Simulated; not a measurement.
# ScF3: one candidate of a structure search, part 3 of 3

Where does this trial cell of ScF3 go when cell and atoms are let free?

DFT PBE, scalar-relativistic, plane waves, PAW. Earlier steps stand in the parts before.

## Step 5: Final relaxation

The end of the coarse run is made exact in the group found at a tolerance of 0.06 Å and reduced to its primitive cell.

File input.yaml:

```yaml
crystal:
  lattice:
    - [-1.9905041549, 2.5454830692, 3.3730673238]
    - [1.9905041549, -2.5454830692, 3.3730673238]
    - [1.9905041549, 2.5454830692, -3.3730673238]
  atoms:
    - { symbol: Sc, position: [0.0, 0.0, 0.0] }
    - { symbol: F, position: [0.0, 0.5, 0.5] }
    - { symbol: F, position: [0.7168575917, 0.7168575917, 0.0] }
    - { symbol: F, position: [0.2831424083, 0.2831424083, 0.0] }
basis:
  ecutwfc: 420
kpoints:
  mp_grid: { grid: [8, 8, 8] }
hamiltonian:
  xc: pbe
scf:
  occupations: { method: gaussian, width: 0.02 }
output:
  forces: true
  stress: true
  eigenvalues: true
  write_density: true
  write_potential: true
  elf: true
  volumetric_format: npy
relax:
  adjacent_minimum: "off"
  f_tol: 0.01
  max_steps: 80
  cell: { stress_tol: 0.05 }
```

Started as:

```
dft run input.yaml --threads 1 --pin off --max-ram 2560MiB --backend cpu --events-out ev --progress --plain --runs-dir out
```

Log, shortened:

```text
Warning: RAYON_NUM_THREADS=1 ignored (pool sized by the plan → 1); use --threads N
[...]
Pseudopotentials: kind: paw
Pseudopotential: Sc, paw, valence charge 11, recommended cutoff 420 eV (normal), Sc.paw
Pseudopotential: F, paw, valence charge 7, recommended cutoff 420 eV (normal), F.paw
Functional definition: PBE
[...]
Crystal: 4 atoms, lattice volume = 68.363 Å³
[...]
  cell:  # Å, volume = 68.6512 Å³
    - [-1.9909020352255522, 2.554396650742112, 3.37481477381162]
    - [1.9909020352255522, -2.554396650742112, 3.37481477381162]
    - [1.9909020352255522, 2.554396650742112, -3.37481477381162]
  atoms:
    - { symbol: Sc, position: [-1.6071457643840823e-20, -1.6071457643840823e-20, 0.0] }
    - { symbol: F, position: [-1.6071457643840823e-20, 0.5000000000000001, 0.5000000000000001] }
    - { symbol: F, position: [0.7170706316567004, 0.7170706316567004, 0.0] }
    - { symbol: F, position: [0.2829293683432993, 0.2829293683432993, 0.0] }
```

Wall time 21 s (1 thread of AMD EPYC 7R43 (Zen 3), shared host); peak memory 0.48 GiB.

The steps of the relaxation:

| step | E - E(step 1) (eV/cell) | largest force component (eV/Å) | pressure (GPa) | volume (Å³) |
| --- | --- | --- | --- | --- |
| 1 | 0.0000 | 0.0070 | 0.05 | 68.36 |
| 2 | 0.0008 | 0.0049 | -0.01 | 68.65 |
| 3 | 0.0008 | 0.0026 | 0.00 | 68.65 |
| 4 | -0.0002 | 0.0026 | 0.03 | 68.65 |

Step 1 is the start. Step 4 repeats the geometry before it on a plane-wave basis chosen anew for that cell, so its energy need not be comparable with the rows above. The walk judges its steps with a correction for the finite basis (Pulay term) that this column leaves out, so accepted steps can climb here and lower ones be refused.

Lengths and angles in the start's conventional setting:

|  | before | after | change |
| --- | --- | --- | --- |
| a (Å) | 3.981 | 3.982 | 0.0 % |
| b (Å) | 5.091 | 5.109 | +0.4 % |
| c (Å) | 6.746 | 6.750 | +0.1 % |
| volume (Å³/atom) | 17.09 | 17.16 | +0.4 % |
| shortest distance (Å) | 1.910 | 1.910 | 0.0 % |
| space group (0.01 Å) | Immm | Immm | same |

Forces and stress were held to the start's 8 operations: a distortion of lower symmetry was not tested.

Axes a, b and c in the maps are those of this run's conventional cell (a, b, c = 3.982, 5.109, 6.750 Å).

Density in a lattice plane of the grid's cell (edges 3.98 and 6.75 Å, at 0.000 of the third edge), which holds Sc and F.

Ten even steps from '0' (0.00 e/Å³) to '9' (14.07 e/Å³):
```
43100135310013
11000001000001
00000000000000
21000000000001
74100000000014
95100000000015
32000000000002
00000000000000
00000000000000
00000000000000
00000000000000
00000000000000
32000000000002
95100000000015
74100000000014
21000000000001
00000000000000
11000001000001
43100135310013
54200169610024
```
Columns run along the first of these edges and rows up along the second, over one cell in 14 and 20 even steps from the bottom left corner. Atoms in the plane (fractional): Sc at (0.00, 0.00), F at (0.50, 0.00), F at (0.00, 0.72), F at (0.00, 0.28).

ELF in the same plane.

Ten even steps from ' ' (0.00) to '@' (0.82):
```
++##%%::==@@@@%%@@@@==::%%##
##**--  ::##@@@@@@##::  --**
::::..    ..==**==::    ..::
@@@@%%++..    ..    ..++%%@@
**%%@@##--          --##@@%%
**%%@@%%==..      ..==%%@@%%
@@@@@@##==..      ..==##@@@@
@@%%##==::          ::==##%%
--::::..              ..::::
                            
--::::..              ..::::
@@%%##==::          ::==##%%
@@@@@@##==..      ..==##@@@@
**%%@@%%==..      ..==%%@@%%
**%%@@##--          --##@@%%
@@@@%%++..    ..    ..++%%@@
::::..    ::==**==..    ..::
##**--  ::##@@@@@@##::  --**
++##%%::==@@@@%%@@@@==::%%##
  ==%%====@@##==##@@====%%==
```
Columns run along the first of these edges and rows up along the second, over one cell in 14 and 20 even steps from the bottom left corner. Atoms in the plane (fractional): Sc at (0.00, 0.00), F at (0.50, 0.00), F at (0.00, 0.72), F at (0.00, 0.28).

Both are smooth fields of the valence electrons: close to the nuclei they are not physical.

The highest ELF values outside the cores: 0.83 in the shell around F, 0.5 Å from F.

## Step 6: A further run, with the input changed

Changes to input.yaml since step 5:

```diff
@@ -18,10 +18,7 @@
   occupations: { method: gaussian, width: 0.02 }
+  max_iter: 60
 output:
   forces: true
+  eigenvalues: true
   stress: true
-  eigenvalues: true
-  write_density: true
-  write_potential: true
-  elf: true
-  volumetric_format: npy
 relax:
@@ -31 +28,2 @@
   cell: { stress_tol: 0.05 }
+accuracy: "yes please"
```

Started as:

```
dft run input.yaml --threads 1 --pin off --max-ram 2560MiB --backend cpu --events-out ev --progress --plain --runs-dir out
```

Log:

```text
Error: YAML parse error: error: line 29 column 1: unknown variant `yes please`, expected one of low, medium, high
  --> <input>:29:1
   |
27 |   max_steps: 80
28 |   cell: { stress_tol: 0.05 }
29 | accuracy: "yes please"
   | ^ unknown variant `yes please`, expected one of low, medium, high
```

Wall time 0.04 s (1 thread of AMD EPYC 7R43 (Zen 3), shared host); peak memory 0.03 GiB.

## Step 7: Reading the log

The run ended at the input check. It says: «line 29 column 1: unknown variant `yes please`, expected one of low, medium, high»

Look at the input: accuracy is yes please. 

The cure: delete accuracy (the default then holds).

## Step 8: What came out

The summary covers parts 1 to 3. Changes of volume or cell count from the first structure of part 1.

| quantity | value |
| --- | --- |
| symmetry at the end (tolerance 0.02 Å) | space group Immm (No. 71) |
| conventional cell | a = 3.982 Å, b = 5.109 Å, c = 6.750 Å, α = 90.00°, β = 90.00°, γ = 90.00° |
| volume | 17.16 Å³/atom |
| energy over the elements (uncorrected; H, N, O, F and Cl as molecules) | -3.44 eV/atom |
| gap on the mesh | 4.60 eV |

**Reading.** The space group Immm (No. 71) is kept, and the volume per atom grows by 33.8 % from the first guess. It lies below the elements, which doesn't yet make it stable: competing phases were not computed in this session. No finished test with a distortion of lower symmetry is shown, so the end may be a saddle point. Other magnetic orders were not searched.
